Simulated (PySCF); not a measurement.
# C5H4F2: core binding energies at several levels of theory

How much do the core binding energies of C5H4F2 (`CC#C/C(F)=C\F`) depend on the level of theory, and what does each level cost?

The runs use PySCF 2.14.0, with density-fitted response routines of our own; the level of theory stands in each step. All values are computed, except where a source is named. Atoms are numbered from 0 throughout.

## (1) The molecule as given

11 atoms, charge 0, multiplicity 1; geometry from: GFN2-xTB. The atoms were then displaced at random by about 0.01 Å, so the start is not that level's minimum.

Bonds of the start (Å): C0–C1 1.47, C1–C2 1.22, C2–C3 1.35, C3–F4 1.36, C3–C5 1.36, C5–F6 1.35, C0–H7 1.11, C0–H8 1.05, C0–H9 1.10, C5–H10 1.08.

## (2) Optimising the geometry at PBE0-D3(BJ)/def2-SVP

What the job is given:

```
{"job": {"xc": "PBE0", "basis": "def2-SVP", "d3": "d3bj", "grid": 1, "shake": 0.01, "kind": "geom"}, "charge": 0, "multiplicity": 1}
C      2.476090     0.002750    -0.012360
C      1.019470     0.132290    -0.132850
C     -0.194270     0.206470    -0.215800
C     -1.539000     0.323500    -0.330570
F     -2.023340     1.221950    -1.235470
C     -2.491300    -0.367180     0.347880
F     -2.129140    -1.292610     1.259020
H      2.951470     0.660060    -0.772540
H      2.759240    -1.001700    -0.146190
H      2.770610     0.349270     0.984550
H     -3.561730    -0.260620     0.238660
```

On the command line:

```console
$ OMP_NUM_THREADS=1 python probes_run.py task.json out
```

One launch serves the whole session: the jobs run in the order shown.

The log of the run:

```text
step   0  E = -391.80478914  max force = 0.077045
step   1  E = -391.81073495  max force = 0.015989
step   2  E = -391.81081855  max force = 0.013632
step   3  E = -391.81153952  max force = 0.005135
step   4  E = -391.81157978  max force = 0.002838
step   5  E = -391.81164968  max force = 0.001290
step   6  E = -391.81167601  max force = 0.000888
step   7  E = -391.81168177  max force = 0.000690
step   8  E = -391.81168317  max force = 0.000230
optimisation converged
```

Wall time 45 s (1 thread of Arm Neoverse V1, shared host); peak memory 0.47 GiB.

Step by step:

```
step  energy from step 0 (eV)  largest force component (eV/Å)
   0                   0.0000                          3.9618
   1                  -0.1618                          0.8222
   2                  -0.1641                          0.7010
   3                  -0.1837                          0.2641
   4                  -0.1848                          0.1459
   5                  -0.1867                          0.0663
   6                  -0.1874                          0.0457
   7                  -0.1876                          0.0355
   8                  -0.1876                          0.0118
```

Distances of close pairs at the start and the end, largest changes first:

```
  bond  before (Å)  after (Å)  change (Å)
 C2–C3       1.355      1.416      +0.062
 C0–H8       1.052      1.101      +0.049
 C5–F6       1.348      1.323      -0.026
 C3–F4       1.364      1.339      -0.025
 C0–C1       1.467      1.449      -0.018
 C3–C5       1.358      1.341      -0.017
C5–H10       1.081      1.092      +0.011
 C0–H7       1.112      1.101      -0.011
```

The next job starts from the end point, and lists it.

```
                         at the end point                value
  point group (found at 0.08 Å tolerance)                   C1
rotational constants (GHz, main isotopes)  3.991, 1.538, 1.118
                        dipole moment (D)                 1.46
```

## (3) X-ray photoelectron lines: SCAN, X2C

What the job is given:

```
{"job": {"kind": "xps"}, "charge": 0, "multiplicity": 1}
C      2.464071     0.013354    -0.006238
C      1.023375     0.123612    -0.121256
C     -0.183640     0.216848    -0.219864
C     -1.590106     0.331842    -0.341168
F     -2.044731     1.221925    -1.231890
C     -2.495295    -0.370237     0.355053
F     -2.129165    -1.268957     1.253709
H      2.961521     0.635134    -0.766517
H      2.794160    -1.027450    -0.150423
H      2.810863     0.346740     0.984468
H     -3.573073    -0.246942     0.226724
```

Method: delta-SCF UKS SCAN, pcX-2 on the ionised atom, pcseg-1 elsewhere, spin-free X2C.

The log of the run:

```text
ground state, core basis on atom 0 (C), 149 functions
  cycle   1  E = -392.49145330  |g| = 5.81e-01
  cycle   2  E = -392.40087223  |g| = 8.94e-01
  cycle   3  E = -392.54525501  |g| = 2.24e-01
  cycle   4  E = -392.55582858  |g| = 1.08e-01
  cycle   5  E = -392.55865116  |g| = 3.27e-02
  cycle   6  E = -392.55888538  |g| = 1.05e-02
  cycle   7  E = -392.55890562  |g| = 5.35e-03
  cycle   8  E = -392.55891354  |g| = 8.89e-04
  cycle   9  E = -392.55891335  |g| = 2.68e-04
  E(ground) = -392.56059467 Eh
hole in C 1s of atom 0
  cycle   1  E = -381.27618551  |g| = 1.50e+00
  cycle   2  E = -379.12377959  |g| = 2.30e+00
  cycle   3  E = -381.14141150  |g| = 1.02e+00
  cycle   4  E = -381.68458424  |g| = 5.44e-01
  cycle   5  E = -381.82336005  |g| = 1.52e-01
  cycle   6  E = -381.82843626  |g| = 9.22e-02
  cycle   7  E = -381.83154596  |g| = 2.73e-02
  cycle   8  E = -381.83186913  |g| = 1.71e-02
  cycle   9  E = -381.83202558  |g| = 6.25e-03
  cycle  10  E = -381.83205116  |g| = 2.87e-03
  cycle  11  E = -381.83206988  |g| = 2.08e-03
  cycle  12  E = -381.83208713  |g| = 1.49e-03
  cycle  13  E = -381.83210127  |g| = 9.79e-04
  cycle  14  E = -381.83211218  |g| = 5.39e-04
  cycle  15  E = -381.83211303  |g| = 2.64e-04
  E(ion) = -381.83359047 Eh   <S^2> = 0.7741   hole on atom = 1.000   binding energy = 291.897 eV
ground state, core basis on atom 1 (C), 149 functions
  cycle   1  E = -392.56428593  |g| = 6.00e-02
  cycle   2  E = -392.56390655  |g| = 4.55e-02
  cycle   3  E = -392.56357905  |g| = 5.73e-02
  cycle   4  E = -392.56438476  |g| = 1.15e-02
  cycle   5  E = -392.56442245  |g| = 1.61e-03
  cycle   6  E = -392.56442362  |g| = 3.48e-04
  E(ground) = -392.56715182 Eh
hole in C 1s of atom 1
  cycle   1  E = -381.29459562  |g| = 1.51e+00
  cycle   2  E = -379.63196510  |g| = 2.21e+00
  cycle   3  E = -381.59762077  |g| = 7.17e-01
  cycle   4  E = -381.79296217  |g| = 3.90e-01
  cycle   5  E = -381.86487977  |g| = 1.81e-01
  cycle   6  E = -381.87974200  |g| = 6.21e-02
  cycle   7  E = -381.88124976  |g| = 2.35e-02
  cycle   8  E = -381.88165341  |g| = 1.22e-02
  cycle   9  E = -381.88186842  |g| = 9.81e-03
  cycle  10  E = -381.88201145  |g| = 8.14e-03
  cycle  11  E = -381.88215394  |g| = 3.94e-03
  cycle  12  E = -381.88218440  |g| = 2.91e-03
  cycle  13  E = -381.88219369  |g| = 1.38e-03
  cycle  14  E = -381.88219542  |g| = 7.16e-04
  cycle  15  E = -381.88219741  |g| = 3.76e-04
  E(ion) = -381.88436582 Eh   <S^2> = 0.8814   hole on atom = 1.000   binding energy = 290.693 eV
ground state, core basis on atom 2 (C), 149 functions
  cycle   1  E = -392.56528471  |g| = 6.32e-02
  cycle   2  E = -392.56392702  |g| = 7.70e-02
  cycle   3  E = -392.56469714  |g| = 5.46e-02
  cycle   4  E = -392.56548532  |g| = 1.08e-02
  cycle   5  E = -392.56551042  |g| = 2.47e-03
  cycle   6  E = -392.56551226  |g| = 5.66e-04
  cycle   7  E = -392.56551207  |g| = 2.29e-04
  E(ground) = -392.56839683 Eh
hole in C 1s of atom 2
  cycle   1  E = -381.30890892  |g| = 1.52e+00
  cycle   2  E = -380.10601544  |g| = 2.08e+00
  cycle   3  E = -381.68575119  |g| = 6.47e-01
  cycle   4  E = -381.81143123  |g| = 3.92e-01
  cycle   5  E = -381.87592539  |g| = 1.40e-01
  cycle   6  E = -381.88434821  |g| = 5.94e-02
  cycle   7  E = -381.88583664  |g| = 2.59e-02
  cycle   8  E = -381.88630008  |g| = 1.53e-02
  cycle   9  E = -381.88653669  |g| = 7.98e-03
  cycle  10  E = -381.88669460  |g| = 5.42e-03
  cycle  11  E = -381.88683749  |g| = 2.88e-03
  cycle  12  E = -381.88686750  |g| = 1.89e-03
  cycle  13  E = -381.88687875  |g| = 1.27e-03
  cycle  14  E = -381.88688779  |g| = 8.60e-04
  cycle  15  E = -381.88689036  |g| = 7.61e-04
  cycle  16  E = -381.88689260  |g| = 3.80e-04
  E(ion) = -381.88909162 Eh   <S^2> = 0.8581   hole on atom = 1.000   binding energy = 290.599 eV
ground state, core basis on atom 3 (C), 149 functions
  cycle   1  E = -392.56663615  |g| = 6.22e-02
  cycle   2  E = -392.56554059  |g| = 7.05e-02
  cycle   3  E = -392.56597620  |g| = 5.57e-02
  cycle   4  E = -392.56678979  |g| = 1.24e-02
  cycle   5  E = -392.56682149  |g| = 1.53e-03
  cycle   6  E = -392.56682124  |g| = 7.10e-04
  cycle   7  E = -392.56682225  |g| = 1.81e-04
  E(ground) = -392.56886474 Eh
hole in C 1s of atom 3
  cycle   1  E = -381.21210004  |g| = 1.51e+00
  cycle   2  E = -378.74221931  |g| = 2.67e+00
  cycle   3  E = -381.41512995  |g| = 8.75e-01
  cycle   4  E = -381.63857736  |g| = 5.64e-01
  cycle   5  E = -381.76412537  |g| = 1.77e-01
  cycle   6  E = -381.77014305  |g| = 1.34e-01
  cycle   7  E = -381.77928172  |g| = 3.02e-02
  cycle   8  E = -381.77981032  |g| = 1.82e-02
  cycle   9  E = -381.78008561  |g| = 7.41e-03
  cycle  10  E = -381.78021955  |g| = 5.66e-03
  cycle  11  E = -381.78034315  |g| = 4.55e-03
  cycle  12  E = -381.78038397  |g| = 2.75e-03
  cycle  13  E = -381.78040309  |g| = 1.35e-03
  cycle  14  E = -381.78040728  |g| = 8.89e-04
  cycle  15  E = -381.78041149  |g| = 5.00e-04
  E(ion) = -381.78367371 Eh   <S^2> = 0.8521   hole on atom = 1.000   binding energy = 293.480 eV
ground state, core basis on atom 4 (F), 149 functions
  cycle   1  E = -392.60485345  |g| = 1.19e-01
  cycle   2  E = -392.60382886  |g| = 8.63e-02
  cycle   3  E = -392.60377605  |g| = 8.33e-02
  cycle   4  E = -392.60508421  |g| = 1.60e-02
  cycle   5  E = -392.60515124  |g| = 9.50e-04
  cycle   6  E = -392.60515155  |g| = 8.03e-04
  cycle   7  E = -392.60515086  |g| = 2.90e-04
  E(ground) = -392.60893173 Eh
hole in F 1s of atom 4
  cycle   1  E = -366.22834587  |g| = 2.58e+00
  cycle   2  E = -365.26935837  |g| = 2.50e+00
  cycle   3  E = -366.49629374  |g| = 1.07e+00
  cycle   4  E = -366.85450016  |g| = 7.14e-01
  cycle   5  E = -367.09099727  |g| = 2.60e-01
  cycle   6  E = -367.12200129  |g| = 1.05e-01
  cycle   7  E = -367.12618977  |g| = 5.38e-02
  cycle   8  E = -367.12785516  |g| = 6.31e-03
  cycle   9  E = -367.12787554  |g| = 3.55e-03
  cycle  10  E = -367.12788315  |g| = 1.53e-03
  cycle  11  E = -367.12788620  |g| = 1.07e-03
  cycle  12  E = -367.12788732  |g| = 7.27e-04
  cycle  13  E = -367.12789153  |g| = 4.92e-04
  E(ion) = -367.13824929 Eh   <S^2> = 0.7590   hole on atom = 1.000   binding energy = 693.093 eV
ground state, core basis on atom 5 (C), 149 functions
  cycle   1  E = -392.56431025  |g| = 9.28e-02
  cycle   2  E = -392.56228897  |g| = 1.32e-01
  cycle   3  E = -392.56499434  |g| = 2.71e-02
  cycle   4  E = -392.56495537  |g| = 2.66e-02
  cycle   5  E = -392.56515766  |g| = 3.41e-03
  cycle   6  E = -392.56516080  |g| = 1.23e-03
  cycle   7  E = -392.56516094  |g| = 1.84e-04
  E(ground) = -392.56741842 Eh
hole in C 1s of atom 5
  cycle   1  E = -381.22665635  |g| = 1.51e+00
  cycle   2  E = -377.18136866  |g| = 2.82e+00
  cycle   3  E = -380.49853374  |g| = 1.54e+00
  cycle   4  E = -381.72956348  |g| = 4.67e-01
  cycle   5  E = -381.75200341  |g| = 3.46e-01
  cycle   6  E = -381.79602465  |g| = 1.68e-01
  cycle   7  E = -381.80850692  |g| = 7.42e-02
  cycle   8  E = -381.81131296  |g| = 1.82e-02
  cycle   9  E = -381.81149016  |g| = 8.64e-03
  cycle  10  E = -381.81152930  |g| = 4.53e-03
  cycle  11  E = -381.81155018  |g| = 2.60e-03
  cycle  12  E = -381.81156278  |g| = 1.15e-03
  cycle  13  E = -381.81156611  |g| = 5.42e-04
  cycle  14  E = -381.81156567  |g| = 3.47e-04
  E(ion) = -381.81520201 Eh   <S^2> = 0.7930   hole on atom = 1.000   binding energy = 292.583 eV
ground state, core basis on atom 6 (F), 149 functions
  cycle   1  E = -392.60508459  |g| = 1.21e-01
  cycle   2  E = -392.60327966  |g| = 1.03e-01
  cycle   3  E = -392.60369045  |g| = 8.80e-02
  cycle   4  E = -392.60541365  |g| = 1.96e-02
  cycle   5  E = -392.60550205  |g| = 2.74e-03
  cycle   6  E = -392.60550427  |g| = 1.06e-03
  cycle   7  E = -392.60550469  |g| = 1.21e-04
  E(ground) = -392.60890467 Eh
hole in F 1s of atom 6
  cycle   1  E = -366.22154798  |g| = 2.58e+00
  cycle   2  E = -364.23548651  |g| = 2.69e+00
  cycle   3  E = -365.11465228  |g| = 1.73e+00
  cycle   4  E = -366.99536091  |g| = 4.92e-01
  cycle   5  E = -366.89031937  |g| = 6.48e-01
  cycle   6  E = -367.10622510  |g| = 1.58e-01
  cycle   7  E = -367.11877491  |g| = 2.51e-02
  cycle   8  E = -367.11901229  |g| = 1.64e-02
  cycle   9  E = -367.11914417  |g| = 4.21e-03
  cycle  10  E = -367.11915161  |g| = 2.70e-03
  cycle  11  E = -367.11915346  |g| = 8.77e-04
  cycle  12  E = -367.11915456  |g| = 4.76e-04
  E(ion) = -367.12957640 Eh   <S^2> = 0.7572   hole on atom = 1.000   binding energy = 693.328 eV
```

It took 46 s on 1 thread of Arm Neoverse V1, shared host; peak memory 0.51 GiB.

The holes in one table. −ε is the ground-state orbital energy:

```
     hole  stands for                                  environment          ΔSCF (eV)  −ε (eV)   ⟨S²⟩
C1s on C0          C0                    propargylic methyl carbon             291.90    274.7  0.774
C1s on C1          C1                                alkyne carbon  290.69 (doubtful)    274.3  0.881
C1s on C2          C2                                alkyne carbon  290.60 (doubtful)    273.9  0.858
C1s on C3          C3  fully substituted alkene carbon bonded to F  293.48 (doubtful)    276.6  0.852
F1s on F4          F4                             vinylic fluorine             693.09    667.4  0.759
C1s on C5          C5                        alkene CH bonded to F             292.58    276.2  0.793
F1s on F6          F6                             vinylic fluorine             693.33    667.5  0.757
```

Doubtful: the ion did not converge, its hole moved, or its ⟨S²⟩ is well above 0.75.

## (4) X-ray photoelectron lines: B3LYP, X2C

The job, as its differences from that of step 3:

```diff
@@ -1,2 +1,2 @@
-{"job": {"kind": "xps"}, "charge": 0, "multiplicity": 1}
+{"job": {"kind": "xps", "xc": "B3LYP"}, "charge": 0, "multiplicity": 1}
 C      2.464071     0.013354    -0.006238
```

Level: delta-SCF UKS B3LYP, pcX-2 on the ionised atom, pcseg-1 elsewhere, spin-free X2C.

The log of the run:

```text
ground state, core basis on atom 0 (C), 149 functions
  cycle   1  E = -392.64651172  |g| = 5.75e-01
  cycle   2  E = -392.57876628  |g| = 8.44e-01
  cycle   3  E = -392.70492464  |g| = 1.43e-01
  cycle   4  E = -392.70811911  |g| = 8.56e-02
  cycle   5  E = -392.70982889  |g| = 2.15e-02
  cycle   6  E = -392.70993552  |g| = 5.35e-03
  cycle   7  E = -392.70993869  |g| = 2.61e-03
  cycle   8  E = -392.70994095  |g| = 3.54e-04
  E(ground) = -392.71013302 Eh
hole in C 1s of atom 0
  cycle   1  E = -381.43248507  |g| = 1.51e+00
  cycle   2  E = -380.83591196  |g| = 1.73e+00
  cycle   3  E = -381.82874503  |g| = 5.42e-01
  cycle   4  E = -381.88104083  |g| = 4.46e-01
  cycle   5  E = -381.97972819  |g| = 4.40e-02
  cycle   6  E = -381.98032723  |g| = 2.38e-02
  cycle   7  E = -381.98056930  |g| = 8.41e-03
  cycle   8  E = -381.98060899  |g| = 1.85e-03
  cycle   9  E = -381.98061194  |g| = 1.21e-03
  cycle  10  E = -381.98061284  |g| = 4.85e-04
  E(ion) = -381.98078314 Eh   <S^2> = 0.7592   hole on atom = 1.000   binding energy = 291.960 eV
ground state, core basis on atom 1 (C), 149 functions
  cycle   1  E = -392.71514685  |g| = 4.50e-02
  cycle   2  E = -392.71491648  |g| = 3.55e-02
  cycle   3  E = -392.71494298  |g| = 3.41e-02
  cycle   4  E = -392.71522770  |g| = 6.62e-03
  cycle   5  E = -392.71523822  |g| = 1.16e-03
  cycle   6  E = -392.71523995  |g| = 2.44e-04
  E(ground) = -392.71556736 Eh
hole in C 1s of atom 1
  cycle   1  E = -381.44967935  |g| = 1.52e+00
  cycle   2  E = -380.12230147  |g| = 2.13e+00
  cycle   3  E = -381.84765693  |g| = 5.86e-01
  cycle   4  E = -381.97209289  |g| = 3.22e-01
  cycle   5  E = -382.01904242  |g| = 1.20e-01
  cycle   6  E = -382.02517140  |g| = 3.24e-02
  cycle   7  E = -382.02556369  |g| = 1.41e-02
  cycle   8  E = -382.02569696  |g| = 5.95e-03
  cycle   9  E = -382.02574719  |g| = 3.27e-03
  cycle  10  E = -382.02577239  |g| = 2.30e-03
  cycle  11  E = -382.02578664  |g| = 6.15e-04
  cycle  12  E = -382.02578724  |g| = 2.74e-04
  E(ion) = -382.02609271 Eh   <S^2> = 0.7908   hole on atom = 1.000   binding energy = 290.875 eV
ground state, core basis on atom 2 (C), 149 functions
  cycle   1  E = -392.71623105  |g| = 4.79e-02
  cycle   2  E = -392.71551889  |g| = 5.93e-02
  cycle   3  E = -392.71615680  |g| = 3.01e-02
  cycle   4  E = -392.71637792  |g| = 4.02e-03
  cycle   5  E = -392.71638267  |g| = 7.15e-04
  cycle   6  E = -392.71638198  |g| = 1.43e-04
  E(ground) = -392.71663653 Eh
hole in C 1s of atom 2
  cycle   1  E = -381.46409347  |g| = 1.52e+00
  cycle   2  E = -380.51785648  |g| = 1.99e+00
  cycle   3  E = -381.88601626  |g| = 5.69e-01
  cycle   4  E = -381.97922941  |g| = 3.24e-01
  cycle   5  E = -382.02688899  |g| = 8.50e-02
  cycle   6  E = -382.03053338  |g| = 2.97e-02
  cycle   7  E = -382.03097253  |g| = 9.44e-03
  cycle   8  E = -382.03104107  |g| = 4.27e-03
  cycle   9  E = -382.03107508  |g| = 2.78e-03
  cycle  10  E = -382.03109278  |g| = 1.56e-03
  cycle  11  E = -382.03110031  |g| = 5.54e-04
  cycle  12  E = -382.03110138  |g| = 3.02e-04
  E(ion) = -382.03137599 Eh   <S^2> = 0.7787   hole on atom = 1.000   binding energy = 290.761 eV
ground state, core basis on atom 3 (C), 149 functions
  cycle   1  E = -392.71696029  |g| = 4.97e-02
  cycle   2  E = -392.71680928  |g| = 4.12e-02
  cycle   3  E = -392.71706004  |g| = 1.87e-02
  cycle   4  E = -392.71711329  |g| = 7.75e-03
  cycle   5  E = -392.71712648  |g| = 1.77e-03
  cycle   6  E = -392.71712668  |g| = 2.60e-04
  E(ground) = -392.71729409 Eh
hole in C 1s of atom 3
  cycle   1  E = -381.36796919  |g| = 1.52e+00
  cycle   2  E = -379.87051269  |g| = 2.32e+00
  cycle   3  E = -381.75298851  |g| = 6.06e-01
  cycle   4  E = -381.82689499  |g| = 4.59e-01
  cycle   5  E = -381.92103324  |g| = 1.16e-01
  cycle   6  E = -381.92614002  |g| = 5.73e-02
  cycle   7  E = -381.92755218  |g| = 9.91e-03
  cycle   8  E = -381.92761912  |g| = 3.28e-03
  cycle   9  E = -381.92764186  |g| = 2.55e-03
  cycle  10  E = -381.92765543  |g| = 1.74e-03
  cycle  11  E = -381.92766665  |g| = 5.93e-04
  cycle  12  E = -381.92766812  |g| = 4.75e-04
  E(ion) = -381.92783663 Eh   <S^2> = 0.7784   hole on atom = 1.000   binding energy = 293.596 eV
ground state, core basis on atom 4 (F), 149 functions
  cycle   1  E = -392.76133699  |g| = 8.56e-02
  cycle   2  E = -392.76099747  |g| = 6.34e-02
  cycle   3  E = -392.76135817  |g| = 3.89e-02
  cycle   4  E = -392.76156394  |g| = 4.91e-03
  cycle   5  E = -392.76156905  |g| = 1.24e-03
  cycle   6  E = -392.76156885  |g| = 5.43e-04
  cycle   7  E = -392.76156952  |g| = 1.05e-04
  E(ground) = -392.76184409 Eh
hole in F 1s of atom 4
  cycle   1  E = -366.39562808  |g| = 2.60e+00
  cycle   2  E = -365.81360603  |g| = 2.40e+00
  cycle   3  E = -366.95050282  |g| = 8.30e-01
  cycle   4  E = -367.11085469  |g| = 6.11e-01
  cycle   5  E = -367.28775704  |g| = 1.65e-01
  cycle   6  E = -367.29998654  |g| = 5.79e-02
  cycle   7  E = -367.30129970  |g| = 2.32e-02
  cycle   8  E = -367.30158704  |g| = 2.45e-03
  cycle   9  E = -367.30158973  |g| = 1.09e-03
  cycle  10  E = -367.30159010  |g| = 3.18e-04
  E(ion) = -367.30184815 Eh   <S^2> = 0.7553   hole on atom = 1.000   binding energy = 692.802 eV
ground state, core basis on atom 5 (C), 149 functions
  cycle   1  E = -392.71544708  |g| = 6.72e-02
  cycle   2  E = -392.71445688  |g| = 9.03e-02
  cycle   3  E = -392.71588938  |g| = 1.65e-02
  cycle   4  E = -392.71590512  |g| = 1.39e-02
  cycle   5  E = -392.71595430  |g| = 1.76e-03
  cycle   6  E = -392.71595502  |g| = 2.70e-04
  E(ground) = -392.71623476 Eh
hole in C 1s of atom 5
  cycle   1  E = -381.38112190  |g| = 1.51e+00
  cycle   2  E = -377.76392925  |g| = 2.80e+00
  cycle   3  E = -381.39486538  |g| = 1.04e+00
  cycle   4  E = -381.89921059  |g| = 4.11e-01
  cycle   5  E = -381.94103799  |g| = 1.96e-01
  cycle   6  E = -381.95703870  |g| = 5.74e-02
  cycle   7  E = -381.95853058  |g| = 2.02e-02
  cycle   8  E = -381.95862575  |g| = 1.32e-02
  cycle   9  E = -381.95871518  |g| = 4.61e-03
  cycle  10  E = -381.95872780  |g| = 1.48e-03
  cycle  11  E = -381.95872977  |g| = 1.07e-03
  cycle  12  E = -381.95873177  |g| = 4.14e-04
  E(ion) = -381.95896783 Eh   <S^2> = 0.7706   hole on atom = 1.000   binding energy = 292.720 eV
ground state, core basis on atom 6 (F), 149 functions
  cycle   1  E = -392.76164966  |g| = 8.49e-02
  cycle   2  E = -392.76132511  |g| = 6.06e-02
  cycle   3  E = -392.76162593  |g| = 3.99e-02
  cycle   4  E = -392.76185384  |g| = 4.13e-03
  cycle   5  E = -392.76185853  |g| = 9.05e-04
  cycle   6  E = -392.76185964  |g| = 3.43e-04
  E(ground) = -392.76184215 Eh
hole in F 1s of atom 6
  cycle   1  E = -366.38855306  |g| = 2.60e+00
  cycle   2  E = -365.23248567  |g| = 2.57e+00
  cycle   3  E = -366.50292683  |g| = 1.09e+00
  cycle   4  E = -367.11210518  |g| = 5.74e-01
  cycle   5  E = -367.25539992  |g| = 2.76e-01
  cycle   6  E = -367.28074708  |g| = 1.59e-01
  cycle   7  E = -367.29333062  |g| = 1.74e-02
  cycle   8  E = -367.29344011  |g| = 7.84e-03
  cycle   9  E = -367.29346115  |g| = 2.29e-03
  cycle  10  E = -367.29346262  |g| = 5.01e-04
  cycle  11  E = -367.29346316  |g| = 1.55e-04
  E(ion) = -367.29346058 Eh   <S^2> = 0.7547   hole on atom = 1.000   binding energy = 693.030 eV
```

Wall time 56 s (1 thread of Arm Neoverse V1, shared host); peak memory 0.55 GiB.

The holes in one table. −ε is the ground-state orbital energy:

```
     hole  stands for                                  environment  ΔSCF (eV)  −ε (eV)   ⟨S²⟩
C1s on C0          C0                    propargylic methyl carbon     291.96    278.0  0.759
C1s on C1          C1                                alkyne carbon     290.88    277.6  0.791
C1s on C2          C2                                alkyne carbon     290.76    277.3  0.779
C1s on C3          C3  fully substituted alkene carbon bonded to F     293.60    279.9  0.778
F1s on F4          F4                             vinylic fluorine     692.80    672.8  0.755
C1s on C5          C5                        alkene CH bonded to F     292.72    279.5  0.771
F1s on F6          F6                             vinylic fluorine     693.03    673.0  0.755
```

(Continued in part 2 of 4.)
